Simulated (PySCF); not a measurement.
# Si2H5O3F (SMILES O[SiH](O)O[SiH2]F): levels of theory compared

We compute a comparison of 4 runs (HF/3-21G, HF/def2-SVP, B3LYP/def2-SVP, B3LYP/6-311G**) of Si2H5O3F. The job is set up through a Python script.

The results are computed with PySCF 2.14.0.

## 1. The system as given

Si2H5O3F has 11 atoms, charge 0, and is taken as a singlet. SMILES: `O[SiH](O)O[SiH2]F`. The shape is that of a PBE0-D4/def2-TZVP optimisation. This is one conformer, not always the lowest.

Bond lengths: O1–Si2 1.629 Å, Si2–O3 1.638 Å, Si2–O4 1.625 Å, O4–Si5 1.620 Å, Si5–F6 1.592 Å, O1–H7 0.959 Å, Si2–H8 1.472 Å, O3–H9 0.958 Å, Si5–H10 1.478 Å, Si5–H11 1.479 Å. Some angles: O1–Si2–O3 113.3°, O1–Si2–O4 110.9°, O3–Si2–O4 104.3°, Si2–O4–Si5 148.0°, O4–Si5–F6 107.7°, O1–Si2–H8 105.1°, O3–Si2–H8 112.1°, O4–Si2–H8 111.3°, Si2–O1–H7 118.7°, Si2–O3–H9 117.9°.

## 2. Energy and gradient at HF/3-21G (run 1)

File input.py:

```python
from pyscf import gto

system = gto.M(
    atom='''
O       -1.717800      -1.065900       1.356000
Si      -0.231500      -0.901800       0.710600
O        0.820200      -0.121900       1.694400
O       -0.280300       0.013900      -0.630500
Si       0.485000       1.045400      -1.617900
F       -0.056900       0.796300      -3.093800
H       -2.238300      -0.277900       1.520000
H        0.207100      -2.273900       0.406000
H        0.988500      -0.497400       2.559500
H        0.148700       2.438300      -1.255900
H        1.940900       0.787800      -1.627800
''',
    basis='3-21g',
    max_memory=1860,
    verbose=4,
    charge=0,
)

mf = system.RHF()
mf.conv_tol = 1e-10
mf.kernel()
if not mf.converged:
    mf = mf.newton().run(mf.mo_coeff, mf.mo_occ)

etot = mf.e_tot
print('Final energy', etot)
grad = mf.nuc_grad_method().kernel()
dip = mf.dip_moment()
pop, q = mf.mulliken_pop()
```

Command:

```bash
$ OMP_NUM_THREADS=1 python input.py
```

The program printed:

```text
PySCF version 2.14.0

[... 65 lines left out ...]
converged SCF energy = -900.214006086073
Final energy -900.2140060860729
[... 11 lines left out ...]
Dipole moment(X, Y, Z, Debye):  0.87659,  0.74920,  3.18065
[... 84 lines left out ...]
charge of   10H =     -0.27589
```

Wall time 5.1 s (1 thread of Intel Xeon at 2.70GHz, shared host); peak memory 0.14 GiB.

## 3. Energy and gradient at HF/def2-SVP (run 2)

File job.py:

```python
# O[SiH](O)O[SiH2]F
import pyscf.grad
from pyscf import gto

mol = gto.M(
    atom='''
O     -1.717800    -1.065900     1.356000
Si    -0.231500    -0.901800     0.710600
O      0.820200    -0.121900     1.694400
O     -0.280300     0.013900    -0.630500
Si     0.485000     1.045400    -1.617900
F     -0.056900     0.796300    -3.093800
H     -2.238300    -0.277900     1.520000
H      0.207100    -2.273900     0.406000
H      0.988500    -0.497400     2.559500
H      0.148700     2.438300    -1.255900
H      1.940900     0.787800    -1.627800
''',
    max_memory=1860,
    verbose=4,
    basis='def2-svp',
    spin=0,
    charge=0,
)

hf = mol.RHF()
hf.conv_tol = 1e-10
hf.kernel()
if not hf.converged:
    hf = hf.newton().run(hf.mo_coeff, hf.mo_occ)

e_tot = hf.e_tot
print('Final energy', e_tot)
grad = hf.Gradients().kernel()
hf.analyze()
```

Command:

```bash
$ OMP_NUM_THREADS=1 python job.py
```

The program printed:

```text
PySCF version 2.14.0

[... 95 lines left out ...]
MO #7   energy= -6.1899641441691   occ= 2
[... 21 lines left out ...]
MO #29  energy= -0.552730356860573 occ= 2
[... 21 lines left out ...]
MO #51  energy= 0.639728428672513  occ= 0
[... 21 lines left out ...]
MO #73  energy= 1.45033001068805   occ= 0
[... 21 lines left out ...]
MO #95  energy= 2.48038320390083   occ= 0
[... 21 lines left out ...]
MO #117 energy= 4.10386701513261   occ= 0
[... 131 lines left out ...]
Dipole moment(X, Y, Z, Debye):  0.49941,  0.63073,  2.89564
```

It took 26 s on 1 thread of Intel Xeon at 2.70GHz, shared host; peak memory 0.3 GiB.

Run 3 isn't shown in full; the table further down has it.

## 4. Energy and forces at B3LYP/6-311G(d,p) (run 4)

File input.py:

```python
from pyscf import gto, dft

molecule = gto.M(
    atom='''
O   -1.717800  -1.065900   1.356000
Si  -0.231500  -0.901800   0.710600
O    0.820200  -0.121900   1.694400
O   -0.280300   0.013900  -0.630500
Si   0.485000   1.045400  -1.617900
F   -0.056900   0.796300  -3.093800
H   -2.238300  -0.277900   1.520000
H    0.207100  -2.273900   0.406000
H    0.988500  -0.497400   2.559500
H    0.148700   2.438300  -1.255900
H    1.940900   0.787800  -1.627800
''',
    max_memory=1860,
    basis='6-311g**',
    verbose=4,
)

calc0 = dft.RKS(molecule)
calc0.xc = 'b3lyp'
calc0.conv_tol = 1e-10
calc0.grids.level = 5
calc0.kernel()
if not calc0.converged:
    calc0 = calc0.newton().run(calc0.mo_coeff, calc0.mo_occ)

e_tot = calc0.e_tot
print('E = %.10f Eh' % e_tot)
grad = calc0.nuc_grad_method().kernel()
calc0.analyze()
```

Command:

```bash
$ OMP_NUM_THREADS=1 python input.py
```

The program printed:

```text
PySCF version 2.14.0

[... 117 lines left out ...]
MO #14  energy= -3.68167171274131  occ= 2
[... 27 lines left out ...]
MO #42  energy= 0.124079796990703  occ= 0
[... 27 lines left out ...]
MO #70  energy= 0.967427206896215  occ= 0
[... 27 lines left out ...]
MO #98  energy= 1.83558826043122   occ= 0
[... 27 lines left out ...]
MO #126 energy= 3.85178802932372   occ= 0
[... 27 lines left out ...]
MO #154 energy= 141.110087393148   occ= 0
[... 168 lines left out ...]
Dipole moment(X, Y, Z, Debye):  0.43226,  0.58373,  2.76890
```

It took 2.2 min on 1 thread of Intel Xeon at 2.70GHz, shared host; peak memory 1.8 GiB.

## 5. All runs side by side

```tsv
run	level	integration grid	energy (Eh)	dipole moment (D)	HOMO energy (eV)	LUMO energy (eV)	wall time
1	HF/3-21G	–	-900.214006	3.38	-12.49	5.06	5.1 s
2	HF/def2-SVP	–	-904.623439	3.01	-12.67	4.34	26 s
3	B3LYP/def2-SVP	5	-907.344920	2.77	-8.63	0.79	76 s
4	B3LYP/6-311G**	5	-907.908619	2.86	-8.78	0.27	2.2 min
```

## 6. Summary of results

```
                       quantity          value
            run 4: total energy  -907.90862 Eh
           run 4: dipole moment         2.86 D
             run 4: HOMO energy       -8.78 eV
             run 4: LUMO energy        0.27 eV
           run 4: HOMO–LUMO gap        9.05 eV
run 4: largest force on an atom     0.820 eV/Å
```

What this shows: The dipole moment (its size) runs from 2.77 D (B3LYP/def2-SVP) to 3.38 D (HF/3-21G). The two ends differ in method and basis. The HOMO–LUMO gap runs from 9.05 eV (B3LYP/6-311G**) to 17.55 eV (HF/3-21G). All runs together took 4 min, the longest 2.2 min.
